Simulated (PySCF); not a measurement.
# C₇H₁₀Si: a tour of settings, part 2 of 2

PySCF 2.14.0. Atoms count from 0. Earlier steps stand in the parts before.

## Step 6: Spin-spin couplings: BHandHLYP/MINI

Job settings and geometry (Å):

```
{"job": {"kind": "j", "xc": "BHandHLYP", "basis": "MINI", "scf": {"level_shift": 0.9, "max_cycle": 55}}, "charge": 0, "multiplicity": 1}
C     -2.627222    -1.264924    -0.371518
C     -2.050662     0.008743     0.255416
C     -2.650065     1.260476    -0.393504
C     -0.609325     0.016696     0.112906
C      0.589864     0.017172    -0.036324
C      1.937523     0.014703    -0.192783
C      3.142930     0.007973    -0.338639
Si     4.969582    -0.007342    -0.557303
H     -3.707740    -1.287500    -0.246395
H     -2.399012    -1.297785    -1.435107
H     -2.202757    -2.149235     0.099249
H     -2.287739     0.016516     1.327926
H     -2.440567     1.268622    -1.461232
H     -3.728466     1.274198    -0.250398
H     -2.227937     2.161114     0.047320
H      5.480707    -1.292189    -0.070249
H      5.266975     0.158039    -1.983354
H      5.535152     1.101041     0.217571
```

Method: BHandHLYP/MINI indirect spin-spin coupling, non-relativistic, gas phase.

Output:

```text
final grid: 144104 points
cycle   1  E = -557.9954366538  dE =  1.432e+00  |g| = 4.651e-01  |ddm| = 6.550e+00
cycle   2  E = -558.0637324206  dE = -6.830e-02  |g| = 1.751e-01  |ddm| = 6.342e-01
cycle   3  E = -558.0749839870  dE = -1.125e-02  |g| = 9.345e-02  |ddm| = 2.683e-01
cycle   4  E = -558.0785729506  dE = -3.589e-03  |g| = 4.617e-02  |ddm| = 1.484e-01
cycle   5  E = -558.0795410849  dE = -9.681e-04  |g| = 2.367e-02  |ddm| = 7.798e-02
cycle   6  E = -558.0798191446  dE = -2.781e-04  |g| = 1.343e-02  |ddm| = 4.025e-02
cycle   7  E = -558.0799161899  dE = -9.705e-05  |g| = 7.917e-03  |ddm| = 2.291e-02
cycle   8  E = -558.0799515620  dE = -3.537e-05  |g| = 4.941e-03  |ddm| = 1.317e-02
cycle   9  E = -558.0799660092  dE = -1.445e-05  |g| = 3.082e-03  |ddm| = 7.968e-03
cycle  10  E = -558.0799717693  dE = -5.760e-06  |g| = 2.012e-03  |ddm| = 4.871e-03
cycle  11  E = -558.0799742655  dE = -2.496e-06  |g| = 1.315e-03  |ddm| = 3.109e-03
cycle  12  E = -558.0799753326  dE = -1.067e-06  |g| = 8.926e-04  |ddm| = 1.997e-03
cycle  13  E = -558.0799758126  dE = -4.800e-07  |g| = 6.010e-04  |ddm| = 1.312e-03
cycle  14  E = -558.0799760223  dE = -2.097e-07  |g| = 4.215e-04  |ddm| = 8.598e-04
cycle  15  E = -558.0799761197  dE = -9.747e-08  |g| = 2.932e-04  |ddm| = 5.728e-04
cycle  16  E = -558.0799761635  dE = -4.379e-08  |g| = 2.094e-04  |ddm| = 3.791e-04
cycle  17  E = -558.0799761846  dE = -2.106e-08  |g| = 1.476e-04  |ddm| = 2.555e-04
cycle  18  E = -558.0799761945  dE = -9.864e-09  |g| = 1.051e-04  |ddm| = 1.715e-04
cycle  19  E = -558.0799761992  dE = -4.729e-09  |g| = 7.527e-05  |ddm| = 1.160e-04
cycle  20  E = -558.0799762015  dE = -2.273e-09  |g| = 5.456e-05  |ddm| = 7.881e-05
cycle  21  E = -558.0799762026  dE = -1.119e-09  |g| = 3.969e-05  |ddm| = 5.397e-05
cycle  22  E = -558.0799762031  dE = -5.564e-10  |g| = 2.908e-05  |ddm| = 3.700e-05
level shift removed, Fock matrix diagonalised once more
converged SCF energy = -558.0799762031

Indirect spin-spin couplings (Hz)
  i      j    bonds     total        FC       PSO       DSO        SD
  0 C    1 C    1     25.090    25.441    -0.564     0.214         -
  0 C    2 C    2     -1.770    -1.653    -0.114    -0.003         -
  0 C    3 C    2     -5.461    -5.510     0.017     0.032         -
  0 C    4 C    3      3.503     3.635    -0.091    -0.041         -
  0 C    5 C    4     -2.509    -2.494     0.010    -0.025         -
  0 C    6 C    5      2.300     2.360    -0.032    -0.027         -
  0 C    7 Si   6      0.650     0.633     0.004     0.013     0.000
  0 C    8 H    1     75.962    75.097     0.022     0.842         -
  0 C    9 H    1     77.443    76.592    -0.015     0.866         -
  0 C   10 H    1     76.729    75.861     0.030     0.837         -
  0 C   11 H    2     -5.037    -4.942     0.020    -0.115         -
  0 C   12 H    3      1.081     1.087    -0.012     0.006         -
  0 C   13 H    3      0.712     0.730    -0.011    -0.007         -
  0 C   14 H    3      4.407     4.779     0.059    -0.431         -
  0 C   15 H    7      0.415     0.463    -0.001    -0.048         -
  0 C   16 H    7      0.328     0.382     0.000    -0.054         -
  0 C   17 H    7      0.773     0.847     0.006    -0.080         -
  1 C    2 C    1     25.120    25.472    -0.566     0.214         -
  1 C    3 C    1     46.933    48.816    -2.164     0.281         -
  1 C    4 C    2      1.399     1.707    -0.221    -0.087         -
  1 C    5 C    3      3.334     3.457    -0.079    -0.043         -
  1 C    6 C    4     -2.760    -2.950     0.230    -0.039         -
  1 C    7 Si   5     -0.775    -0.797     0.008     0.016    -0.002
  1 C    8 H    2     -3.094    -3.123     0.088    -0.059         -
  1 C    9 H    2     -4.115    -4.115     0.054    -0.054         -
  1 C   10 H    2     -3.730    -3.707     0.046    -0.069         -
  1 C   11 H    1     81.059    79.580     0.268     1.211         -
  1 C   12 H    2     -4.120    -4.120     0.055    -0.054         -
  1 C   13 H    2     -3.111    -3.141     0.087    -0.057         -
  1 C   14 H    2     -3.732    -3.709     0.046    -0.070         -
  1 C   15 H    6     -0.785    -0.703    -0.008    -0.073         -
  1 C   16 H    6     -0.808    -0.723    -0.009    -0.076         -
  1 C   17 H    6     -0.788    -0.706    -0.008    -0.073         -
  2 C    3 C    2     -5.430    -5.475     0.013     0.031         -
  2 C    4 C    3      3.492     3.621    -0.087    -0.042         -
  2 C    5 C    4     -2.497    -2.482     0.009    -0.025         -
  2 C    6 C    5      2.292     2.349    -0.030    -0.027         -
  2 C    7 Si   6      0.647     0.630     0.003     0.013     0.000
  2 C    8 H    3      0.748     0.762    -0.011    -0.002         -
  2 C    9 H    3      1.031     1.042    -0.011    -0.000         -
  2 C   10 H    3      4.404     4.776     0.059    -0.431         -
  2 C   11 H    2     -5.047    -4.951     0.019    -0.115         -
  2 C   12 H    1     77.392    76.540    -0.014     0.865         -
  2 C   13 H    1     75.972    75.107     0.023     0.842         -
  2 C   14 H    1     76.736    75.868     0.031     0.837         -
  2 C   15 H    7      0.757     0.831     0.006    -0.080         -
  2 C   16 H    7      0.462     0.513    -0.001    -0.050         -
  2 C   17 H    7      0.288     0.341     0.001    -0.054         -
  3 C    4 C    1    120.200   111.214     8.765     0.222         -
  3 C    5 C    2     -7.619    -4.470    -3.047    -0.101         -
  3 C    6 C    3     21.945    13.888     8.139    -0.082         -
  3 C    7 Si   4      3.577     3.486     0.006     0.027     0.058
  3 C    8 H    3      5.541     5.739     0.174    -0.372         -
  3 C    9 H    3      1.603     1.368     0.117     0.118         -
  3 C   10 H    3      1.357     1.111     0.117     0.129         -
  3 C   11 H    2    -11.038   -10.981    -0.096     0.039         -
  3 C   12 H    3      1.538     1.312     0.116     0.110         -
  3 C   13 H    3      5.561     5.759     0.174    -0.371         -
  3 C   14 H    3      1.409     1.158     0.118     0.132         -
  3 C   15 H    5      3.083     3.136     0.060    -0.113         -
  3 C   16 H    5      3.070     3.123     0.061    -0.115         -
  3 C   17 H    5      3.081     3.133     0.063    -0.114         -
  4 C    5 C    1     98.573   100.091    -1.795     0.276         -
  4 C    6 C    2     -9.505    -6.528    -2.870    -0.107         -
  4 C    7 Si   3     -4.539    -4.475    -0.037     0.031    -0.057
  4 C    8 H    4      0.661     0.899     0.090    -0.329         -
  4 C    9 H    4     -0.420    -0.264    -0.099    -0.057         -
  4 C   10 H    4     -0.413    -0.252    -0.105    -0.057         -
  4 C   11 H    3      6.203     6.254     0.254    -0.305         -
  4 C   12 H    4     -0.422    -0.267    -0.093    -0.063         -
  4 C   13 H    4      0.643     0.878     0.093    -0.329         -
  4 C   14 H    4     -0.408    -0.248    -0.103    -0.058         -
  4 C   15 H    4     -3.762    -3.624    -0.012    -0.125         -
  4 C   16 H    4     -3.755    -3.617    -0.012    -0.126         -
  4 C   17 H    4     -3.755    -3.615    -0.013    -0.127         -
  5 C    6 C    1    102.822    94.692     7.938     0.191         -
  5 C    7 Si   2      0.379     0.325     0.033     0.063    -0.042
  5 C    8 H    5     -0.473    -0.314     0.029    -0.188         -
  5 C    9 H    5      0.191     0.219     0.008    -0.035         -
  5 C   10 H    5      0.176     0.203     0.008    -0.035         -
  5 C   11 H    4     -4.437    -4.223    -0.051    -0.163         -
  5 C   12 H    5      0.186     0.217     0.007    -0.039         -
  5 C   13 H    5     -0.455    -0.296     0.029    -0.188         -
  5 C   14 H    5      0.175     0.203     0.008    -0.036         -
  5 C   15 H    3      5.795     5.943     0.093    -0.241         -
  5 C   16 H    3      5.819     5.967     0.094    -0.242         -
  5 C   17 H    3      5.768     5.914     0.095    -0.242         -
  6 C    7 Si   1    -53.312   -54.930     2.198    -0.084    -0.497
  6 C    8 H    6      0.190     0.328     0.017    -0.156         -
  6 C    9 H    6     -0.325    -0.204    -0.055    -0.066         -
  6 C   10 H    6     -0.313    -0.190    -0.057    -0.066         -
  6 C   11 H    5      4.034     4.033     0.150    -0.149         -
  6 C   12 H    6     -0.323    -0.203    -0.052    -0.068         -
  6 C   13 H    6      0.175     0.312     0.019    -0.156         -
  6 C   14 H    6     -0.312    -0.191    -0.054    -0.068         -
  6 C   15 H    2     -3.386    -3.442     0.186    -0.130         -
  6 C   16 H    2     -3.352    -3.406     0.186    -0.132         -
  6 C   17 H    2     -3.391    -3.447     0.186    -0.130         -
  7 Si   8 H    7      0.163     0.088    -0.000     0.077    -0.001
  7 Si  11 H    6      1.159     1.083     0.011     0.067    -0.002
  7 Si  13 H    7      0.159     0.083    -0.000     0.077    -0.001
  7 Si  15 H    1   -136.543  -137.282     1.072    -0.234    -0.098
  7 Si  16 H    1   -136.452  -137.191     1.072    -0.234    -0.098
  7 Si  17 H    1   -136.443  -137.182     1.072    -0.234    -0.099
  8 H    9 H    2    -10.068    -8.615     0.600    -2.053         -
  8 H   10 H    2    -10.276    -8.771     0.622    -2.128         -
  8 H   11 H    3      1.324     1.522     0.064    -0.262         -
  8 H   12 H    4     -0.514    -0.113     0.094    -0.494         -
  8 H   13 H    4      0.699    -0.186    -0.274     1.159         -
  8 H   14 H    4     -1.335    -0.219     0.344    -1.461         -
  8 H   15 H    8     -0.212     0.069     0.047    -0.328         -
  8 H   16 H    8     -0.273     0.019     0.051    -0.342         -
  8 H   17 H    8     -0.181     0.148     0.059    -0.388         -
  9 H   10 H    2    -10.154    -8.728     0.595    -2.021         -
  9 H   11 H    3      5.245     7.195     0.634    -2.584         -
  9 H   12 H    4      0.786    -0.173    -0.297     1.256         -
  9 H   13 H    4     -0.556    -0.113     0.108    -0.551         -
  9 H   14 H    4     -1.398    -0.291     0.354    -1.461         -
  9 H   15 H    8     -0.188    -0.040     0.000    -0.148         -
  9 H   17 H    8     -0.327    -0.066     0.027    -0.288         -
 10 H   11 H    3      1.292     1.474     0.060    -0.242         -
 10 H   12 H    4     -1.405    -0.289     0.356    -1.472         -
 10 H   13 H    4     -1.331    -0.223     0.342    -1.449         -
 10 H   16 H    8     -0.214    -0.034     0.008    -0.188         -
 10 H   17 H    8     -0.303    -0.057     0.023    -0.269         -
 11 H   12 H    3      5.243     7.194     0.634    -2.585         -
 11 H   13 H    3      1.433     1.605     0.055    -0.227         -
 11 H   14 H    3      1.202     1.406     0.069    -0.273         -
 11 H   15 H    7      0.361     0.617     0.018    -0.273         -
 11 H   16 H    7      1.106     1.455     0.047    -0.396         -
 11 H   17 H    7      0.592     0.834     0.013    -0.255         -
 12 H   13 H    2    -10.068    -8.614     0.601    -2.055         -
 12 H   14 H    2    -10.153    -8.724     0.597    -2.025         -
 12 H   15 H    8     -0.310    -0.064     0.025    -0.271         -
 12 H   17 H    8     -0.215    -0.034     0.009    -0.190         -
 13 H   14 H    2    -10.280    -8.773     0.623    -2.130         -
 13 H   15 H    8     -0.179     0.148     0.059    -0.387         -
 13 H   16 H    8     -0.242     0.044     0.049    -0.335         -
 13 H   17 H    8     -0.256     0.032     0.049    -0.337         -
 14 H   15 H    8     -0.317    -0.059     0.027    -0.285         -
 14 H   16 H    8     -0.193    -0.039     0.002    -0.156         -
 15 H   16 H    2     -1.759     0.062     0.111    -1.932         -
 15 H   17 H    2     -1.808     0.020     0.111    -1.939         -
 16 H   17 H    2     -1.784     0.035     0.111    -1.929         -
```

Wall time 12 s (1 thread of Arm Neoverse V2, shared host).

A normal end doesn't make this result sound: the basis MINI is minimal. Its HOMO lies at -10.33 eV, against -6.92 eV in step 2 (HSE06/pcSseg-1), a different level, so the two don't compare directly.

## Step 7: Run by run: NMR shifts

Shifts (ppm) of some atoms, chosen among heavy atoms and hydrogens apart, means over like atoms, with basis size and wall time:

| run | C5 | C3 | C6 | C1 | H15 | H11 | Si7 | functions | time |
| --- | --- | --- | --- | --- | --- | --- | --- | --- | --- |
| HSE06/pcSseg-1 in acetone | 101.3 | 97.2 | 79.9 | 24.7 | 4.30 | 2.88 | -99.5 | 193 | 35 s |
| PW91/pcSseg-1 | 99.0 | 89.1 | 74.9 | 26.6 | 4.36 | 2.82 | -107.0 | 193 | 38 s |

## Step 8: Results

The summary covers parts 1 to 2.

```
                                                                         quantity                                            value
13C shifts against TMS (HSE06/pcSseg-1, acetone, means over atoms taken as alike)          101.3, 97.2, 79.9, 71.6, 24.9, 24.7 ppm
 1H shifts against TMS (HSE06/pcSseg-1, acetone, means over atoms taken as alike)                             4.30, 2.88, 1.32 ppm
                                29Si shifts against TMS (HSE06/pcSseg-1, acetone)                                        -99.5 ppm
                                                  lowest singlet (PBE0/def2-SVPD)                      4.47 eV (277 nm), f = 0.000
                                         brightest single state of those computed                      state 5, 6.62 eV, f = 0.049
                                                                   lowest triplet                                          3.59 eV
                                                         range of the shift of C3                                 89.1 to 97.2 ppm
                                                    property runs in this session  5, of which 1 failed and 1 gave unsound results
```

**Reading.** Single values in the summary come from the first sound run of each kind (HSE06/pcSseg-1; PBE0/def2-SVPD), which need not be the best level. At HSE06/pcSseg-1: Shielding is most anisotropic at C3 (span 308 ppm, paramagnetic term -181 ppm). The first singlet state (HOMO→LUMO 0.58, HOMO−1→LUMO+1 0.39) lies at 4.47 eV and is dark; of the 6 states computed, the strongest absorption comes from states 4 to 5 together at 6.62 eV. The lowest triplet lies 0.89 eV below the lowest singlet. In ppm, C3 moves most: its shift spreads over 8.1 ppm, from 89.1 (PW91/pcSseg-1) to 97.2 (HSE06/pcSseg-1 in acetone). Part of that comes from the computed reference. Each shift counts from a reference computed in the same medium, and that reference moves with the solvent too, so shifts and shieldings show the solvent's effect differently.
